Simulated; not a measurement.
# ThSeO: a line through an energy map, part 2 of 2

How does the energy of ThSeO (P4/nmm, No. 129; 6 atoms in the cell) vary with volume per atom, at c/a of the conventional cell = 1.550?

DFT PBEsol, scalar-relativistic, plane waves, PAW. The steps go on from the part before.

## Step 12: Changed: hubbard.sites [{species: Th, l: f, u_eff: 1.0}], hubbard.double_counting fll, n_extra_bands 32

File input.yaml:

```yaml
crystal:
  lattice:
    - [4.3117861284, 0.0, 0.0]
    - [0.0, 4.3117861284, 0.0]
    - [0.0, 0.0, 6.6836996777]
  atoms:
    - { symbol: Th, position: [0.5, 0.0, 0.1882538166] }
    - { symbol: Th, position: [0.0, 0.5, 0.8117461834] }
    - { symbol: O, position: [0.0, 0.0, 0.0] }
    - { symbol: O, position: [0.5, 0.5, 0.0] }
    - { symbol: Se, position: [0.5, 0.0, 0.6357581257] }
    - { symbol: Se, position: [0.0, 0.5, 0.3642418743] }
basis:
  ecutwfc: 420
kpoints:
  mp_grid: { grid: [10, 10, 6] }
hamiltonian:
  xc: pbesol
  hubbard: { sites: [{ species: Th, l: f, u_eff: 1.0 }], double_counting: fll }
scf:
  occupations: { method: gaussian, width: 0.05 }
  n_extra_bands: 32
output:
  forces: true
  eigenvalues: true
  stress: true
```

Launch:

```sh
$ dft run input.yaml --threads 4 --pin off --max-ram 10240MiB --backend cpu --events-out ev --progress --plain --runs-dir out
```

What it wrote (excerpt; [...] marks lines left out):

```text
Warning: RAYON_NUM_THREADS=4 ignored (pool sized by the plan → 4); use --threads N
Th: projections on atomic orbitals take those of the free atom [Xe 4f14 5d10] 5f0 6s2 6p6 6d2 7s2, of charge +0.00 (hamiltonian.pseudopotentials.projection_atoms); the dataset's partial waves leave at most 9.8e-5 of an orbital's norm unspanned inside its sphere
O: projections on atomic orbitals take those of the free atom [He] 2s2 2p4, of charge +0.00 (hamiltonian.pseudopotentials.projection_atoms); the dataset's partial waves leave at most 1.9e-8 of an orbital's norm unspanned inside its sphere
Se: projections on atomic orbitals take those of the free atom [Ar] 3d10 4s2 4p4, of charge +0.00 (hamiltonian.pseudopotentials.projection_atoms); the dataset's partial waves leave at most 2.3e-6 of an orbital's norm unspanned inside its sphere
scf.n_extra_bands = 32 over 34 filled bands (N_el = 68.0): the run solves 66 bands
[...]
SCF iter   9: F=-38093.613380 eV  HF=-38093.613380 eV  |F-HF|=6.15e-9  |Δ(HF+E_count)|=   2.03e-7  Δρ=2.92e-6  dr2=1.18e-8  ethr=1.47e-10  ⟨swp⟩=10.1  Hψ=32003  notcnv=0
[...]
SCF converged after 9 iterations
Free energy (F): -38093.613380 eV
[...]
E sigma→0 (E₀):  -38093.613380 eV
Fermi energy:    12.413157 eV
[...]
--- Forces (eV/Å), atoms counted from 1 ---
  atom   1  Th     0.00000000     0.00000000    -0.81790370
  atom   2  Th     0.00000000     0.00000000     0.81790370
  atom   3  O      0.00000000     0.00000000    -0.00000000
  atom   4  O      0.00000000     0.00000000     0.00000000
  atom   5  Se     0.00000000     0.00000000     0.37472213
  atom   6  Se     0.00000000     0.00000000    -0.37472213
[...]
--- Stress (GPa, compression-positive) ---
      -15.241112       0.000000       0.000000
        0.000000     -15.241112       0.000000
        0.000000       0.000000      -5.546082
  P = ⅓ Tr σ = -12.0094 GPa (-120.094 kbar)
--- Band table (eV; the first three rows and the last of 84) ---
[...]
Occupation matrices written to <dir>
```

Run time: 15 s. Hardware: 4 threads of Arm Neoverse V1, shared host; peak memory 1.1 GiB.

```
    run     ending                                         energy change  pressure (GPa)  gap (eV)  force (eV/Å)  cycles   time
step 11  converged                                                     0           -12.6      1.05          0.86       7  7.7 s
variant  converged  +98.1 meV/atom (U changed: no physical gain or loss)           -12.0      1.11          0.82       9   15 s
```

Changing the Hubbard U and band count moves the energy by +98.1 meV/atom, and the pressure goes from -12.6 to -12.0 GPa, the gap on the mesh goes from 1.05 to 1.11 eV and the largest force goes from 0.86 to 0.82 eV/Å. The U term adds an energy of its own, so the shift says nothing about which run is better. U shifts the shell's levels, filled ones down and empty ones up, which widens the gap here. Cost: 9 SCF cycles against 7, 15 s against 7.7 s.

## Step 13: Grid point (21.061 Å³, 1.550)

File input.yaml:

```yaml
crystal:
  lattice:
    - [4.3360089911, 0.0, 0.0]
    - [0.0, 4.3360089911, 0.0]
    - [0.0, 0.0, 6.7212475372]
  atoms:
    - { symbol: Th, position: [0.5, 0.0, 0.1882538166] }
    - { symbol: Th, position: [0.0, 0.5, 0.8117461834] }
    - { symbol: O, position: [0.0, 0.0, 0.0] }
    - { symbol: O, position: [0.5, 0.5, 0.0] }
    - { symbol: Se, position: [0.5, 0.0, 0.6357581257] }
    - { symbol: Se, position: [0.0, 0.5, 0.3642418743] }
basis:
  ecutwfc: 420
kpoints:
  mp_grid: { grid: [10, 10, 6] }
hamiltonian:
  xc: pbesol
scf:
  occupations: { method: gaussian, width: 0.05 }
output:
  forces: true
  stress: true
  eigenvalues: true
```

Launch:

```sh
$ dft run input.yaml --threads 4 --pin off --max-ram 10240MiB --backend cpu --events-out ev --progress --plain --runs-dir out
```

What it wrote (excerpt; [...] marks lines left out):

```text
[...]
SCF converged after 7 iterations
Free energy (F): -38094.026934 eV
[...]
E sigma→0 (E₀):  -38094.026934 eV
Fermi energy:    12.065646 eV
[...]
--- Forces (eV/Å), atoms counted from 1 ---
  atom   1  Th     0.00000000     0.00000000    -0.93006906
  atom   2  Th     0.00000000     0.00000000     0.93006906
  atom   3  O      0.00000000     0.00000000    -0.00000000
  atom   4  O      0.00000000     0.00000000    -0.00000000
  atom   5  Se     0.00000000     0.00000000     0.34028392
  atom   6  Se     0.00000000     0.00000000    -0.34028392
[...]
--- Stress (GPa, compression-positive) ---
      -17.089730       0.000000       0.000000
        0.000000     -17.089730       0.000000
        0.000000       0.000000      -7.821804
  P = ⅓ Tr σ = -14.0004 GPa (-140.004 kbar)
--- Band table (eV; the first three rows and the last of 84) ---
[...]
```

Wall time 7.9 s (4 threads of Arm Neoverse V1, shared host); peak memory 0.67 GiB.

On the map this point reads 176 meV/atom.

## Step 14: Point (21.412 Å³, 1.550)

Changes to input.yaml since step 13:

```diff
@@ -2,5 +2,5 @@
   lattice:
-    - [4.3360089911, 0.0, 0.0]
-    - [0.0, 4.3360089911, 0.0]
-    - [0.0, 0.0, 6.7212475372]
+    - [4.3599641968, 0.0, 0.0]
+    - [0.0, 4.3599641968, 0.0]
+    - [0.0, 0.0, 6.7583805015]
   atoms:
```

Launch:

```sh
$ dft run input.yaml --threads 4 --pin off --max-ram 10240MiB --backend cpu --events-out ev --progress --plain --runs-dir out
```

What it wrote (excerpt; [...] marks lines left out):

```text
Warning: RAYON_NUM_THREADS=4 ignored (pool sized by the plan → 4); use --threads N
[...]
[... 5 set-up lines as earlier in the session ...]
[...]
Crystal: 6 atoms, lattice volume = 128.472 Å³
Basis set: ecut = 420 eV, 2535 PW (Γ), exchange–correlation on 60×60×96 points (8 copies of the dense FFT grid, shifted against one another)
Bands: 41, of which v1, the nominal top of the filled ones, is band 34 counted from 1 (33 counted from 0)
[... 1 set-up line as earlier in the session ...]
Space group: P4/nmm (ITA 129), of the structure as read, at distance tolerance 5.0e-5 Å
k-points: 84 of 600
[...]
SCF iter   1: F=—  HF=-38093.860690 eV  |F-HF|=—  |Δ(HF+E_count)|=         —  Δρ=1.27e-2  dr2=1.80e-1  ethr=1.77e-3  ⟨swp⟩=5.0  Hψ=12982  notcnv=0
[...]
SCF iter   7: F=-38093.834508 eV  HF=-38093.834508 eV  |F-HF|=1.82e-8  |Δ(HF+E_count)|=   4.75e-7  Δρ=4.93e-6  dr2=3.60e-8  ethr=1.47e-10  ⟨swp⟩=10.2  Hψ=15525  notcnv=0
[...]
SCF converged after 7 iterations
Free energy (F): -38093.834508 eV
[...]
E sigma→0 (E₀):  -38093.834508 eV
Fermi energy:    11.814356 eV
[...]
--- Forces (eV/Å), atoms counted from 1 ---
  atom   1  Th     0.00000000     0.00000000    -0.99134512
  atom   2  Th     0.00000000     0.00000000     0.99134512
  atom   3  O      0.00000000     0.00000000     0.00000000
  atom   4  O      0.00000000     0.00000000     0.00000000
  atom   5  Se     0.00000000     0.00000000     0.31196361
  atom   6  Se     0.00000000     0.00000000    -0.31196361
[...]
--- Stress (GPa, compression-positive) ---
      -18.246753       0.000000       0.000000
        0.000000     -18.246753       0.000000
        0.000000       0.000000      -9.275247
  P = ⅓ Tr σ = -15.2563 GPa (-152.563 kbar)
--- Band table (eV; the first three rows and the last of 84) ---
[...]
```

Run time: 8.4 s. Hardware: 4 threads of Arm Neoverse V1, shared host; peak memory 0.68 GiB.

On the map this point reads 208 meV/atom.

## Step 15: Point (21.763 Å³, 1.550)

Changes to input.yaml since step 14:

```diff
@@ -2,5 +2,5 @@
   lattice:
-    - [4.3599641968, 0.0, 0.0]
-    - [0.0, 4.3599641968, 0.0]
-    - [0.0, 0.0, 6.7583805015]
+    - [4.3836590191, 0.0, 0.0]
+    - [0.0, 4.3836590191, 0.0]
+    - [0.0, 0.0, 6.7951098455]
   atoms:
```

Launch:

```sh
$ dft run input.yaml --threads 4 --pin off --max-ram 10240MiB --backend cpu --events-out ev --progress --plain --runs-dir out
```

What it wrote (excerpt; [...] marks lines left out):

```text
[...]
SCF converged after 7 iterations
Free energy (F): -38093.626367 eV
[...]
E sigma→0 (E₀):  -38093.626367 eV
Fermi energy:    11.570201 eV
[...]
--- Forces (eV/Å), atoms counted from 1 ---
  atom   1  Th     0.00000000     0.00000000    -1.04769569
  atom   2  Th     0.00000000     0.00000000     1.04769569
  atom   3  O      0.00000000     0.00000000    -0.00000000
  atom   4  O      0.00000000     0.00000000    -0.00000000
  atom   5  Se     0.00000000     0.00000000     0.28507471
  atom   6  Se     0.00000000     0.00000000    -0.28507471
[...]
--- Stress (GPa, compression-positive) ---
      -19.282607       0.000000       0.000000
        0.000000     -19.282607       0.000000
        0.000000       0.000000     -10.598248
  P = ⅓ Tr σ = -16.3878 GPa (-163.878 kbar)
--- Band table (eV; the first three rows and the last of 84) ---
[...]
```

It took 9.3 s on 4 threads of Arm Neoverse V1, shared host; peak memory 0.69 GiB.

On the map this point reads 243 meV/atom.

## Step 16: What came out

This closing draws on all 2 parts.

```
volume per atom (Å³)  step  energy (meV/atom)  slope (meV/atom per Å³)  pressure (GPa)  band gap on the k-mesh (eV)  largest force on an atom (eV/Å)
              18.254     3                 55                      −14             2.3                         0.75                             0.63
              18.605     4                 53                        3            −0.6                         0.81                             0.58
              18.956     5                 57                       19            −3.1                         0.86                             0.55
              19.307     7                 66                       34            −5.4                         0.91                             0.53
              19.658     8                 80                       47            −7.5                         0.95                             0.63
              20.009     9                 99                       58            −9.4                         0.98                             0.71
              20.360    10                121                       69           −11.1                         1.02                             0.79
              20.710    11                147                       79           −12.6                         1.05                             0.86
              21.061    13                176                       87           −14.0                         1.08                             0.93
              21.412    14                208                       95           −15.3                         1.10                             0.99
              21.763    15                243                      102           −16.4                         1.12                             1.05
```

Energies count from the relaxed crystal. Slopes come from the forces (and the stress, where the cell changes), not from differences of energies.

```
                                                                                                                               run                                                                                                   outcome
                                                                                    step 6, run with accuracy low (against step 5)                                                                                              0.0 meV/atom
step 12, run with hubbard.sites [{species: Th, l: f, u_eff: 1.0}], hubbard.double_counting fll, n_extra_bands 32 (against step 11)  +98.1 meV/atom; the pressure goes from -12.6 to -12.0 GPa; the gap on the mesh goes from 1.05 to 1.11 eV
```

What this shows: The lowest point of the line is at 18.605 Å³, 53 meV/atom from the zero. Energies and slopes round the minimum, fitted together, put the minimum at 18.5330 Å³, with a curvature of about 49 meV/atom per (Å³)². V·d²E/dV² there is about 140 GPa, a bulk modulus under this line's constraint. The highest point computed, at 21.763 Å³, lies 190 meV/atom above the lowest. This is one cut through a surface in two coordinates; the map's lowest point lies off it. These runs have no spin-orbit coupling; with Th it would split and shift bands.
